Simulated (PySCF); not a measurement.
# One shape, several levels: C2H5FZn (SMILES C[CH2][Zn][F])

Aim: a comparison of 3 runs (HF/STO-3G, HF/3-21G, HF/6-31G*) of C2H5FZn. Input form: a Python script.

The calculation is run with PySCF 2.14.0.

## Step 1: The structure to begin with

C2H5FZn has 9 atoms, charge 0, and is taken as a singlet. As SMILES, `C[CH2][Zn][F]`. Geometry: relaxed at PBE0-D4/def2-TZVP.

Bond lengths: C1–C2 1.526 Å, C2–Zn3 1.928 Å, Zn3–F4 1.757 Å, C1–H5 1.093 Å, C1–H6 1.095 Å, C1–H7 1.093 Å, C2–H8 1.094 Å, C2–H9 1.094 Å. Some angles: C1–C2–Zn3 115.3°, C2–Zn3–F4 179.9°, C1–C2–H8 110.5°, C1–C2–H9 110.5°, Zn3–C2–H8 107.0°, Zn3–C2–H9 107.0°, C2–C1–H5 112.1°, C2–C1–H6 111.1°, C2–C1–H7 112.1°, H8–C2–H9 106.0°.

## Step 2: The polarisability at HF/STO-3G (run 1)

start.xyz

```xyz
9

C     -0.348200     1.090700    -0.034200
C     -0.045900    -0.275800     0.575200
Zn     0.696200    -1.573500    -0.642100
F      1.372700    -2.758500    -1.749000
H     -1.073500     1.025600    -0.848700
H     -0.765500     1.771900     0.714500
H      0.548000     1.567500    -0.438100
H      0.658500    -0.177700     1.406900
H     -0.953700    -0.716500     0.998600
```

job.py

```python
import numpy
from pyscf import gto, scf
from pyscf.prop.polarizability import rhf

mol = gto.Mole()
mol.atom = 'start.xyz'
mol.spin = 0
mol.verbose = 4
mol.max_memory = 1860
mol.basis = 'sto-3g'
mol.charge = 0
mol.build()

calc0 = scf.RHF(mol)
calc0.conv_tol = 1e-10
calc0.kernel()
if not calc0.converged:
    calc0 = calc0.newton().run(calc0.mo_coeff, calc0.mo_occ)

e_tot = calc0.e_tot
print('E = %.10f Eh' % e_tot)
pol = rhf.Polarizability(calc0)
alpha = pol.polarizability()
print('isotropic polarizability %.4f bohr^3' % (numpy.trace(alpha) / 3))
alpha_w = pol.polarizability_with_freq(freq=0.0774)
beta = pol.hyper_polarizability()
```

On the command line:

```
$ OMP_NUM_THREADS=1 python job.py
```

Log:

```text
PySCF version 2.14.0

[... 79 lines left out ...]
converged SCF energy = -1932.99144069124
[... 3 lines left out ...]
isotropic polarizability 33.8054 bohr^3
```

Wall time 5.7 s (1 thread of AMD EPYC 9R14 (Zen 4), shared host); peak memory 0.11 GiB.

## Step 3: The polarisability at HF/3-21G (run 2)

input.py

```python
import numpy
from pyscf import gto, scf
from pyscf.prop.polarizability import rhf

mol = gto.Mole()
mol.atom = '''
C       -0.348200       1.090700      -0.034200
C       -0.045900      -0.275800       0.575200
Zn       0.696200      -1.573500      -0.642100
F        1.372700      -2.758500      -1.749000
H       -1.073500       1.025600      -0.848700
H       -0.765500       1.771900       0.714500
H        0.548000       1.567500      -0.438100
H        0.658500      -0.177700       1.406900
H       -0.953700      -0.716500       0.998600
'''
mol.spin = 0
mol.basis = '3-21g'
mol.verbose = 4
mol.max_memory = 1860
mol.build()

mf = scf.RHF(mol)
mf.conv_tol = 1e-10
mf.kernel()
if not mf.converged:
    mf = mf.newton().run(mf.mo_coeff, mf.mo_occ)

e_tot = mf.e_tot
print('Final energy', e_tot)
pol = rhf.Polarizability(mf)
alpha = pol.polarizability()
print('isotropic polarizability %.4f bohr^3' % (numpy.trace(alpha) / 3))
alpha_w = pol.polarizability_with_freq(freq=0.0774)
beta = pol.hyper_polarizability()
```

On the command line:

```
$ OMP_NUM_THREADS=1 python input.py
```

Log:

```text
PySCF version 2.14.0

[... 65 lines left out ...]
converged SCF energy = -1946.149313973
Final energy -1946.1493139729953
[... 2 lines left out ...]
isotropic polarizability 34.9629 bohr^3
```

It took 12 s on 1 thread of AMD EPYC 9R14 (Zen 4), shared host; peak memory 0.13 GiB.

## Step 4: The response to a field at HF/6-31G(d) (spherical functions) (run 3)

calc.py

```python
import numpy
from pyscf import gto, scf
from pyscf.prop.polarizability import rhf

mol = gto.Mole()
mol.atom = '''
C   -0.348200   1.090700  -0.034200
C   -0.045900  -0.275800   0.575200
Zn   0.696200  -1.573500  -0.642100
F    1.372700  -2.758500  -1.749000
H   -1.073500   1.025600  -0.848700
H   -0.765500   1.771900   0.714500
H    0.548000   1.567500  -0.438100
H    0.658500  -0.177700   1.406900
H   -0.953700  -0.716500   0.998600
'''
mol.verbose = 3
mol.max_memory = 1860
mol.basis = '6-31g*'
mol.build()

myscf = scf.RHF(mol)
myscf.conv_tol = 1e-10
myscf.kernel()
if not myscf.converged:
    myscf = myscf.newton().run(myscf.mo_coeff, myscf.mo_occ)

etot = myscf.e_tot
print('E(%s) = %.9f' % ('HF', etot))
pol = rhf.Polarizability(myscf)
alpha = pol.polarizability()
print('isotropic polarizability %.4f bohr^3' % (numpy.trace(alpha) / 3))
alpha_w = pol.polarizability_with_freq(freq=0.0774)
beta = pol.hyper_polarizability()
```

On the command line:

```
$ OMP_NUM_THREADS=1 python calc.py
```

Log:

```text
converged SCF energy = -1955.59643218586
E(HF) = -1955.596432186
isotropic polarizability 37.2580 bohr^3
```

Run time: 32 s. Hardware: 1 thread of AMD EPYC 9R14 (Zen 4), shared host; peak memory 0.17 GiB.

## Step 5: All runs side by side

```csv
run,level,energy (Eh),dipole moment (D),HOMO energy (eV),LUMO energy (eV),wall time
1,HF/STO-3G,-1932.991441,0.23,-3.97,6.17,5.7 s
2,HF/3-21G,-1946.149314,2.35,-10.29,2.12,12 s
3,HF/6-31G* (spherical functions),-1955.596432,2.60,-10.46,2.36,32 s
```

## Step 6: What came out

```
                                   quantity           value
                        run 3: total energy  -1955.59643 Eh
                       run 3: dipole moment          2.60 D
                         run 3: HOMO energy       -10.46 eV
                         run 3: LUMO energy         2.36 eV
                       run 3: HOMO–LUMO gap        12.82 eV
          run 3: mean static polarisability      37.3 bohr³
run 3: mean polarisability at ω = 0.0774 Eh      38.4 bohr³
```

In words: The dipole moment (its size) runs from 0.23 D (HF/STO-3G) to 2.60 D (HF/6-31G*). The HOMO–LUMO gap runs from 10.13 eV (HF/STO-3G) to 12.82 eV (HF/6-31G*). In run 1 the basis is minimal, so the values are rough. All runs together took 49 s, the longest 32 s.
